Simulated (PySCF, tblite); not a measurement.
# C₅H₁₃BF₂Si₂: geometry, infrared bands and NMR shifts

What infrared bands and NMR shifts should C₅H₁₃BF₂Si₂ (`C=C(C)[SiH2][C@H](C[SiH3])B(F)F`) show?

Computed with tblite 0.8.0 and PySCF 2.14.0, with density-fitted response routines of our own, on a single molecule in the gas phase. Atoms are numbered from 0 throughout.

### Step 1. The molecule as given

23 atoms, charge 0, multiplicity 1; geometry from: force field or distance geometry start.

Bonds of the start (Å): C0–C1 1.34, C1–C2 1.49, C1–Si3 1.85, Si3–C4 1.89, C4–C5 1.54, C5–Si6 1.88, C4–B7 1.60, B7–F8 1.45, B7–F9 1.45, C0–H10 1.08, C0–H11 1.09, C2–H12 1.12, C2–H13 1.11, C2–H14 1.12, Si3–H15 1.48, Si3–H16 1.46, C4–H17 1.10, C5–H18 1.11, C5–H19 1.11, Si6–H20 1.47, Si6–H21 1.47, Si6–H22 1.48.

### Step 2. Geometry optimisation with GFN2-xTB

What the job is given:

```
{"job": {"kind": "relax", "xc": "GFN2-xTB", "basis": "xTB"}, "charge": 0, "multiplicity": 1}
C     -2.354800     1.293500     0.334800
C     -1.843100     0.711800    -0.754200
C     -1.858800     1.399200    -2.071300
Si    -1.063000    -0.962800    -0.599500
C      0.401800    -0.889500     0.587200
C      1.471900     0.064300     0.024100
Si     2.808500     0.467600     1.290000
B      0.965100    -2.368500     0.790200
F      1.520100    -3.110000    -0.327500
F      0.951800    -2.968200     2.107200
H     -2.348900     0.804100     1.302600
H     -2.822000     2.276700     0.266200
H     -2.924600     1.601200    -2.362400
H     -1.385100     0.782500    -2.864300
H     -1.324100     2.375400    -2.004100
H     -2.063100    -1.912700    -0.053400
H     -0.602800    -1.433800    -1.904900
H      0.027700    -0.510600     1.553500
H      1.954400    -0.358200    -0.875900
H      1.016900     1.035600    -0.247200
H      3.518400    -0.758400     1.673600
H      3.758800     1.425200     0.714600
H      2.190000     1.062700     2.499800
```

Launch:

```console
> OMP_NUM_THREADS=1 python probes_run.py task.json out
```

This one command runs all jobs of the session in turn.

Log:

```text
step      E/eV     max force
  0    -857.79579    3.530
  1    -858.20615    2.453
  2    -858.35499    2.925
  3    -858.46106    0.592
  4    -858.48550    0.381
  5    -858.50667    0.176
  6    -858.50891    0.137
  7    -858.51159    0.140
  8    -858.51326    0.159
  9    -858.51480    0.099
 10    -858.51601    0.095
 11    -858.51729    0.086
 12    -858.51869    0.124
 13    -858.52022    0.113
 14    -858.52172    0.097
 15    -858.52324    0.097
 16    -858.52490    0.084
 17    -858.52683    0.103
 18    -858.52900    0.108
 19    -858.53139    0.120
 20    -858.53417    0.167
 21    -858.53774    0.185
 22    -858.54219    0.151
 23    -858.54675    0.156
 24    -858.55063    0.148
 25    -858.55170    0.266
 26    -858.55400    0.192
 27    -858.55612    0.096
 28    -858.55753    0.070
 29    -858.56004    0.068
 30    -858.56120    0.081
 31    -858.56245    0.090
 32    -858.56360    0.081
 33    -858.56477    0.085
 34    -858.56570    0.079
 35    -858.56640    0.051
 36    -858.56686    0.106
 37    -858.56733    0.050
 38    -858.56791    0.047
 39    -858.56861    0.054
 40    -858.56906    0.045
 41    -858.56943    0.045
 42    -858.56973    0.040
 43    -858.57010    0.044
 44    -858.57046    0.041
 45    -858.57073    0.032
 46    -858.57089    0.032
 47    -858.57102    0.029
 48    -858.57116    0.029
 49    -858.57129    0.026
 50    -858.57141    0.030
 51    -858.57153    0.027
 52    -858.57167    0.026
 53    -858.57183    0.026
 54    -858.57196    0.019
 55    -858.57203    0.016
 56    -858.57209    0.017
 57    -858.57216    0.018
 58    -858.57223    0.021
 59    -858.57230    0.017
 60    -858.57237    0.021
 61    -858.57244    0.020
 62    -858.57251    0.022
 63    -858.57260    0.021
 64    -858.57270    0.022
 65    -858.57284    0.029
 66    -858.57305    0.035
 67    -858.57330    0.045
 68    -858.57357    0.046
 69    -858.57387    0.034
 70    -858.57424    0.040
 71    -858.57475    0.054
 72    -858.57548    0.064
 73    -858.57656    0.097
 74    -858.57824    0.114
 75    -858.58071    0.151
 76    -858.57289    0.435
 77    -858.55965    0.801
 78    -858.58358    0.320
 79    -858.58779    0.128
 80    -858.58986    0.092
 81    -858.59373    0.163
 82    -858.59606    0.197
 83    -858.60035    0.167
 84    -858.60409    0.112
 85    -858.60547    0.209
 86    -858.60766    0.106
 87    -858.60951    0.069
 88    -858.61283    0.101
 89    -858.61403    0.087
 90    -858.61497    0.075
 91    -858.61622    0.082
 92    -858.61724    0.071
 93    -858.61831    0.062
 94    -858.61905    0.067
 95    -858.61963    0.069
 96    -858.62013    0.068
 97    -858.62073    0.042
 98    -858.62175    0.044
 99    -858.62214    0.048
100    -858.62274    0.050
101    -858.62328    0.046
102    -858.62390    0.031
103    -858.62429    0.025
104    -858.62448    0.025
105    -858.62460    0.029
106    -858.62473    0.023
107    -858.62489    0.032
108    -858.62507    0.027
109    -858.62516    0.024
110    -858.62529    0.021
111    -858.62547    0.028
112    -858.62566    0.029
113    -858.62580    0.024
114    -858.62589    0.019
115    -858.62597    0.017
116    -858.62608    0.018
117    -858.62618    0.025
118    -858.62624    0.020
119    -858.62627    0.012
120    -858.62630    0.012
121    -858.62635    0.018
122    -858.62642    0.030
123    -858.62651    0.032
124    -858.62658    0.022
125    -858.62662    0.020
126    -858.62665    0.015
127    -858.62669    0.023
128    -858.62673    0.019
129    -858.62676    0.013
130    -858.62678    0.013
131    -858.62680    0.016
132    -858.62683    0.021
133    -858.62687    0.020
134    -858.62692    0.020
135    -858.62696    0.015
136    -858.62699    0.013
137    -858.62703    0.014
138    -858.62708    0.023
139    -858.62716    0.025
140    -858.62727    0.025
141    -858.62738    0.027
142    -858.62749    0.018
143    -858.62757    0.020
144    -858.62764    0.017
145    -858.62772    0.025
146    -858.62781    0.022
147    -858.62791    0.022
148    -858.62800    0.025
149    -858.62810    0.032
150    -858.62820    0.035
151    -858.62832    0.029
152    -858.62845    0.033
153    -858.62859    0.028
154    -858.62873    0.036
155    -858.62885    0.032
156    -858.62897    0.021
157    -858.62909    0.022
158    -858.62925    0.030
159    -858.62946    0.041
160    -858.62969    0.039
161    -858.62991    0.033
162    -858.63008    0.035
163    -858.63022    0.037
164    -858.63035    0.028
165    -858.63045    0.020
166    -858.63053    0.021
167    -858.63058    0.024
168    -858.63064    0.021
169    -858.63073    0.015
170    -858.63084    0.027
171    -858.63093    0.033
172    -858.63101    0.028
173    -858.63109    0.014
174    -858.63115    0.017
175    -858.63119    0.018
176    -858.63123    0.016
177    -858.63127    0.014
178    -858.63132    0.016
179    -858.63139    0.020
180    -858.63148    0.027
181    -858.63160    0.032
182    -858.63177    0.033
183    -858.63199    0.031
184    -858.63222    0.038
185    -858.63237    0.030
186    -858.63258    0.033
187    -858.63271    0.021
188    -858.63290    0.026
189    -858.63304    0.028
190    -858.63348    0.049
191    -858.63392    0.066
192    -858.63455    0.061
193    -858.63507    0.040
194    -858.63544    0.066
195    -858.63602    0.054
196    -858.63658    0.047
197    -858.63770    0.072
198    -858.63821    0.068
199    -858.63915    0.064
200    -858.63949    0.048
201    -858.63989    0.045
202    -858.64045    0.050
203    -858.64112    0.066
204    -858.64169    0.060
205    -858.64225    0.051
206    -858.64270    0.047
207    -858.64275    0.113
208    -858.64320    0.081
209    -858.64366    0.072
210    -858.64406    0.048
211    -858.64446    0.073
212    -858.64485    0.054
213    -858.64523    0.041
214    -858.64565    0.039
215    -858.64596    0.044
216    -858.64620    0.052
217    -858.64652    0.037
218    -858.64692    0.080
219    -858.64730    0.043
220    -858.64772    0.056
221    -858.64830    0.049
222    -858.64867    0.047
223    -858.64920    0.049
224    -858.64960    0.047
225    -858.64986    0.030
226    -858.65002    0.039
227    -858.65016    0.030
228    -858.65034    0.028
229    -858.65044    0.028
230    -858.65055    0.022
231    -858.65065    0.022
232    -858.65075    0.020
233    -858.65084    0.020
234    -858.65091    0.016
235    -858.65096    0.015
236    -858.65100    0.013
237    -858.65104    0.012
238    -858.65109    0.014
239    -858.65113    0.012
240    -858.65116    0.015
241    -858.65120    0.015
242    -858.65124    0.013
243    -858.65127    0.014
244    -858.65129    0.011
245    -858.65132    0.011
246    -858.65134    0.013
247    -858.65137    0.016
248    -858.65140    0.014
249    -858.65143    0.012
250    -858.65146    0.013
251    -858.65149    0.015
252    -858.65151    0.015
253    -858.65154    0.010
254    -858.65156    0.011
255    -858.65157    0.008
```

Step by step: (not every step is listed)

| step | energy from step 0 (eV) | largest force (eV/Å) |
| --- | --- | --- |
| 0 | 0.0000 | 3.5295 |
| 1 | -0.4104 | 2.4528 |
| 2 | -0.5592 | 2.9254 |
| 3 | -0.6653 | 0.5923 |
| 4 | -0.6897 | 0.3806 |
| 5 | -0.7109 | 0.1763 |
| 6 | -0.7131 | 0.1375 |
| 7 | -0.7158 | 0.1404 |
| 8 | -0.7175 | 0.1590 |
| 32 | -0.7678 | 0.0805 |
| 56 | -0.7763 | 0.0169 |
| 80 | -0.7941 | 0.0917 |
| 104 | -0.8287 | 0.0251 |
| 128 | -0.8309 | 0.0189 |
| 152 | -0.8327 | 0.0334 |
| 176 | -0.8354 | 0.0160 |
| 200 | -0.8437 | 0.0478 |
| 224 | -0.8538 | 0.0471 |
| 248 | -0.8556 | 0.0142 |
| 250 | -0.8557 | 0.0130 |
| 251 | -0.8557 | 0.0147 |
| 252 | -0.8557 | 0.0147 |
| 253 | -0.8557 | 0.0104 |
| 254 | -0.8558 | 0.0108 |
| 255 | -0.8558 | 0.0081 |

Distances of close pairs at the start and the end, largest changes first:

| bond | before (Å) | after (Å) | change (Å) |
| --- | --- | --- | --- |
| B7–F8 | 1.452 | 1.325 | -0.127 |
| B7–F9 | 1.447 | 1.326 | -0.121 |
| C4–B7 | 1.596 | 1.548 | -0.048 |
| Si3–C4 | 1.887 | 1.927 | +0.040 |
| C1–Si3 | 1.854 | 1.890 | +0.037 |
| C2–H12 | 1.123 | 1.088 | -0.035 |
| C2–H14 | 1.115 | 1.088 | -0.027 |
| C2–H13 | 1.111 | 1.088 | -0.022 |

The next job starts from the end point, and lists it.

### Step 3. Infrared spectrum with GFN2-xTB

What the job is given:

```
{"job": {"kind": "ir", "xc": "GFN2-xTB", "basis": "xTB"}, "charge": 0, "multiplicity": 1}
C     -1.646070     1.739887     0.152700
C     -1.741748     0.839373    -0.817774
C     -2.588544     1.096309    -2.026815
Si    -0.899480    -0.852968    -0.797485
C      0.466855    -0.876348     0.560545
C      1.594571     0.098556     0.189360
Si     2.829564     0.330499     1.616299
B      0.913456    -2.353524     0.681736
F      1.938740    -2.867757     0.018933
F      0.237131    -3.258798     1.375920
H     -1.047242     1.577587     1.033109
H     -2.164401     2.686718     0.107464
H     -3.343106     0.317861    -2.122075
H     -1.976324     1.066422    -2.926195
H     -3.083507     2.063354    -1.969681
H     -1.906337    -1.893910    -0.549000
H     -0.261049    -1.101762    -2.099012
H     -0.015017    -0.554924     1.486893
H      2.117554    -0.285924    -0.687486
H      1.173099     1.063390    -0.101315
H      3.393238    -0.962599     2.004107
H      3.888273     1.246667     1.187697
H      2.115590     0.908876     2.761256
```

Log:

```text
mode    cm-1     km/mol
  1      33.0      0.05
  2      47.5      0.01
  3      49.5      0.10
  4      56.2      0.57
  5      82.5      1.90
  6     102.9      0.15
  7     135.0      0.64
  8     142.6      0.23
  9     146.9      0.72
 10     195.1      1.54
 11     214.5      0.04
 12     299.6      5.61
 13     317.7      2.55
 14     379.9      4.77
 15     389.5     14.46
 16     463.1     15.68
 17     496.8     27.60
 18     502.8     21.90
 19     524.4     23.03
 20     548.1    118.61
 21     597.3      1.56
 22     648.4     37.11
 23     686.6      9.46
 24     710.1     30.70
 25     724.0    235.14
 26     747.0     55.43
 27     766.1     84.33
 28     773.0    347.79
 29     782.0    369.13
 30     791.9    174.01
 31     797.0    221.44
 32     847.2     24.69
 33     914.5     24.35
 34     963.9     10.29
 35    1013.5     25.99
 36    1040.1     13.76
 37    1041.1     77.32
 38    1085.0     83.30
 39    1112.2     32.60
 40    1212.6    144.97
 41    1217.9     23.33
 42    1244.6    271.68
 43    1265.9    202.94
 44    1327.8    235.88
 45    1399.5      3.80
 46    1423.3      1.67
 47    1479.6      7.83
 48    1481.5      2.97
 49    1490.3      3.24
 50    1680.4      6.96
 51    2209.7    330.52
 52    2228.6    199.40
 53    2231.3    346.14
 54    2262.6    326.95
 55    2275.4    282.80
 56    2945.1     26.22
 57    2956.6     39.97
 58    2984.9     26.75
 59    3011.6     29.02
 60    3025.2     29.92
 61    3028.4     26.65
 62    3067.6     46.33
 63    3110.4     36.61
```

The strongest bands and the atoms that carry them (share of the mass-weighted mode):

| cm⁻¹ | km/mol | atoms |
| --- | --- | --- |
| 773 | 347.8 | H15 29 %, H16 28 %, H22 13 % |
| 782 | 369.1 | H21 25 %, H20 18 %, H22 12 % |
| 1245 | 271.7 | B7 46 %, H19 15 % |
| 1328 | 235.9 | B7 27 %, C4 26 %, H17 22 %, H18 12 % |
| 2210 | 330.5 | H16 78 %, H15 18 % |
| 2231 | 346.1 | H22 95 % |
| 2263 | 326.9 | H21 97 % |
| 2275 | 282.8 | H20 96 % |

### Step 4. Shielding tensors: PBE0/pcSseg-1

Settings changed since step 3:

```diff
@@ -1,2 +1,2 @@
-{"job": {"kind": "ir", "xc": "GFN2-xTB", "basis": "xTB"}, "charge": 0, "multiplicity": 1}
+{"job": {"kind": "nmr", "xc": "PBE0", "basis": "pcSseg-1"}, "charge": 0, "multiplicity": 1}
 C     -1.646070     1.739887     0.152700
```

Method: GIAO PBE0/pcSseg-1 NMR shielding, non-relativistic, gas phase.

Log:

```text
coarse grid: 20000 points
cycle   1  E = -1001.0442086500  dE =  8.224e-01  |g| = 7.226e-01  |ddm| = 4.228e+00
cycle   2  E = -1000.9936142704  dE =  5.059e-02  |g| = 9.387e-01  |ddm| = 1.057e+00
cycle   3  E = -1001.1447301591  dE = -1.511e-01  |g| = 5.879e-02  |ddm| = 5.995e-01
cycle   4  E = -1001.1451905047  dE = -4.603e-04  |g| = 3.181e-02  |ddm| = 6.080e-02
cycle   5  E = -1001.1454048743  dE = -2.144e-04  |g| = 6.676e-03  |ddm| = 2.929e-02
cycle   6  E = -1001.1454150530  dE = -1.018e-05  |g| = 2.693e-03  |ddm| = 9.693e-03
cycle   7  E = -1001.1454168553  dE = -1.802e-06  |g| = 6.045e-04  |ddm| = 2.642e-03
final grid: 184144 points
cycle   8  E = -1001.2114437340  dE = -6.906e-05  |g| = 8.777e-03  |ddm| = 3.262e-02
cycle   9  E = -1001.2114344858  dE =  9.248e-06  |g| = 1.052e-02  |ddm| = 1.717e-02
cycle  10  E = -1001.2114631542  dE = -2.867e-05  |g| = 1.139e-03  |ddm| = 9.839e-03
cycle  11  E = -1001.2114634205  dE = -2.663e-07  |g| = 4.135e-04  |ddm| = 1.154e-03
cycle  12  E = -1001.2114634600  dE = -3.953e-08  |g| = 1.202e-04  |ddm| = 4.174e-04
cycle  13  E = -1001.2114634635  dE = -3.508e-09  |g| = 3.765e-05  |ddm| = 1.458e-04
cycle  14  E = -1001.2114634638  dE = -3.213e-10  |g| = 7.538e-06  |ddm| = 3.591e-05
converged SCF energy = -1001.2114634638

GIAO shielding tensors (ppm)
atom      isotropic    diamagn.    paramagn.     s11        s22        s33       span
  0 C       52.635     256.802    -204.166    -63.133     70.274    150.764    213.897
  1 C       39.704     264.870    -225.166    -74.887     18.420    175.578    250.465
  2 C      158.865     245.214     -86.348    142.694    146.881    187.020     44.326
  3 Si     387.178     884.910    -497.732    343.968    376.784    440.782     96.813
  4 C      177.187     262.635     -85.448    166.466    170.581    194.515     28.049
  5 C      181.788     253.587     -71.799    168.730    181.992    194.643     25.913
  6 Si     415.440     880.285    -464.845    384.238    392.894    469.188     84.950
  7 B       70.901     197.035    -126.134     36.490     80.429     95.785     59.295
  8 F      247.250     469.784    -222.534     71.895    288.315    381.540    309.645
  9 F      241.058     468.017    -226.959     72.890    292.547    357.736    284.846
 10 H       26.117      36.268     -10.150     22.975     25.139     30.238      7.263
 11 H       25.452      31.761      -6.310     22.716     24.890     28.748      6.032
 12 H       29.668      27.434       2.234     25.412     28.505     35.089      9.677
 13 H       29.683      28.848       0.835     25.535     28.709     34.805      9.270
 14 H       29.607      28.051       1.556     25.779     28.023     35.019      9.240
 15 H       27.127      31.529      -4.402     22.885     26.467     32.030      9.145
 16 H       27.492      32.430      -4.938     23.569     27.291     31.616      8.047
 17 H       30.718      37.456      -6.738     27.834     29.071     35.250      7.417
 18 H       30.790      33.667      -2.878     26.718     29.081     36.570      9.852
 19 H       30.723      35.542      -4.819     24.099     31.360     36.709     12.610
 20 H       27.951      28.830      -0.879     24.013     27.433     32.407      8.394
 21 H       27.670      28.628      -0.958     23.943     24.992     34.076     10.132
 22 H       27.939      29.552      -1.613     24.387     26.516     32.914      8.527
```

It took 66 s on 1 thread of Arm Neoverse V1, shared host; peak memory 1.2 GiB.

The references, computed at this level on geometries of the same kind, shield at (ppm): ¹H TMS 31.72, ¹³C TMS 186.9, ²⁹Si TMS 349.2, ¹⁹F CFCl3 170.9, ¹¹B BF3·OEt2 100.1. Their shielding less the atom's gives the shift. The references are single molecules in the gas phase, so shifts against H2O, NH3, PH3, H3PO4 or CFCl3 are not on the usual liquid scales and can be off by tens of ppm. Atoms listed in one row are averaged.

| atoms | environment | σ (ppm) | δ (ppm) | δ scaled to CDCl3 |
| --- | --- | --- | --- | --- |
| C1 | fully substituted alkene carbon | 39.7 | 147.2 | 141.8 |
| C0 | terminal =CH2 carbon | 52.6 | 134.3 | 129.2 |
| C2 | allylic methyl carbon | 158.9 | 28.1 | 25.5 |
| C4 | sp3 CH bonded to B and Si | 177.2 | 9.7 | 7.6 |
| C5 | sp3 CH2 bonded to Si | 181.8 | 5.1 | 3.1 |
| H11 | hydrogen on a terminal =CH2 carbon | 25.45 | 6.27 | 6.01 |
| H10 | hydrogen on a terminal =CH2 carbon | 26.12 | 5.60 | 5.38 |
| H15 | hydrogen on a silicon bonded to 2 C | 27.13 | 4.59 | – |
| H16 | hydrogen on a silicon bonded to 2 C | 27.49 | 4.22 | – |
| H20, H21, H22 | hydrogen on a silicon bonded to C | 27.85 | 3.86 | – |
| H12, H13, H14 | hydrogen on an allylic methyl carbon | 29.65 | 2.06 | 2.05 |
| H17 | hydrogen on an sp3 CH bonded to B and Si | 30.72 | 1.00 | 1.05 |
| H19 | hydrogen on an sp3 CH2 bonded to Si | 30.72 | 0.99 | 1.04 |
| H18 | hydrogen on an sp3 CH2 bonded to Si | 30.79 | 0.93 | 0.98 |
| Si3 | silicon bonded to 2 C, 2 H | 387.2 | -38.0 | – |
| Si6 | silicon bonded to C, 3 H | 415.4 | -66.3 | – |
| B7 | boron bonded to C, 2 F | 70.9 | 29.2 | – |
| F8, F9 | fluorine bonded to B | 244.2 | -73.2 | – |

The scaled column applies a straight-line fit of computed shieldings to shifts measured in CDCl3, and one for carbons that bear F (root-mean-square error 0.16 ppm for H, 1.9 ppm for C).

Charges from the same density, by scheme (e):

| atoms | Mulliken | IAO | Hirshfeld | ESP fit |
| --- | --- | --- | --- | --- |
| C0 | -0.09 | -0.30 | -0.10 | -0.56 |
| C1 | -0.60 | -0.24 | -0.07 | 0.19 |
| C2 | -0.19 | -0.42 | -0.12 | -0.51 |
| Si3 | 0.70 | 0.75 | 0.34 | 0.24 |
| C4 | -0.79 | -0.54 | -0.18 | -0.43 |
| C5 | -0.49 | -0.52 | -0.16 | -0.28 |
| Si6 | 0.50 | 0.60 | 0.31 | 0.37 |
| B7 | 0.81 | 0.70 | 0.29 | 0.76 |
| F8, F9 | -0.29 | -0.32 | -0.14 | -0.31 |

Mayer bond orders: C0–C1 1.97, C1–C2 1.05, C1–Si3 0.85, Si3–C4 0.85, C4–C5 0.98, C5–Si6 0.92, C4–B7 0.98, B7–F8 1.09, B7–F9 1.11.

### Step 5. Outcome

| quantity | value |
| --- | --- |
| strongest single infrared mode (GFN2-xTB) | 782 cm⁻¹, 369 km/mol |
| zero-point energy (GFN2-xTB) | 102.5 kcal/mol |
| ¹³C shifts against TMS (PBE0/pcSseg-1) | 147.2, 134.3, 28.1, 9.7, 5.1 ppm |
| ¹H shifts against TMS (PBE0/pcSseg-1, means over atoms taken as alike) | 6.27, 5.60, 4.59, 4.22, 3.86, 2.06, 1.00, 0.99, 0.93 ppm |
| ²⁹Si shifts against TMS (PBE0/pcSseg-1) | -38.0, -66.3 ppm |
| ¹¹B shifts against BF3·OEt2 (PBE0/pcSseg-1) | 29.2 ppm |
| ¹⁹F shifts against CFCl3 (PBE0/pcSseg-1, means over atoms taken as alike) | -73.2 ppm |

Relaxing lowered the energy by 0.856 eV in 255 steps; the close pair that moved most is B7–F8, from 1.452 to 1.325 Å. No mode is imaginary among the 63: a minimum at this level. The strongest single mode, at 782 cm⁻¹, is spread over many atoms; the largest shares are those of H21, H20. Unscaled tight-binding wavenumbers are off by several per cent, some by more. Its intensities can rank the bands wrongly. The most deshielded carbon is C1 (fully substituted alkene carbon), at 147.2 ppm: an sp2 carbon of a C=C bond. At PBE0/pcSseg-1: Shielding is most anisotropic at F8, F9 (span 297 ppm, paramagnetic term -225 ppm).
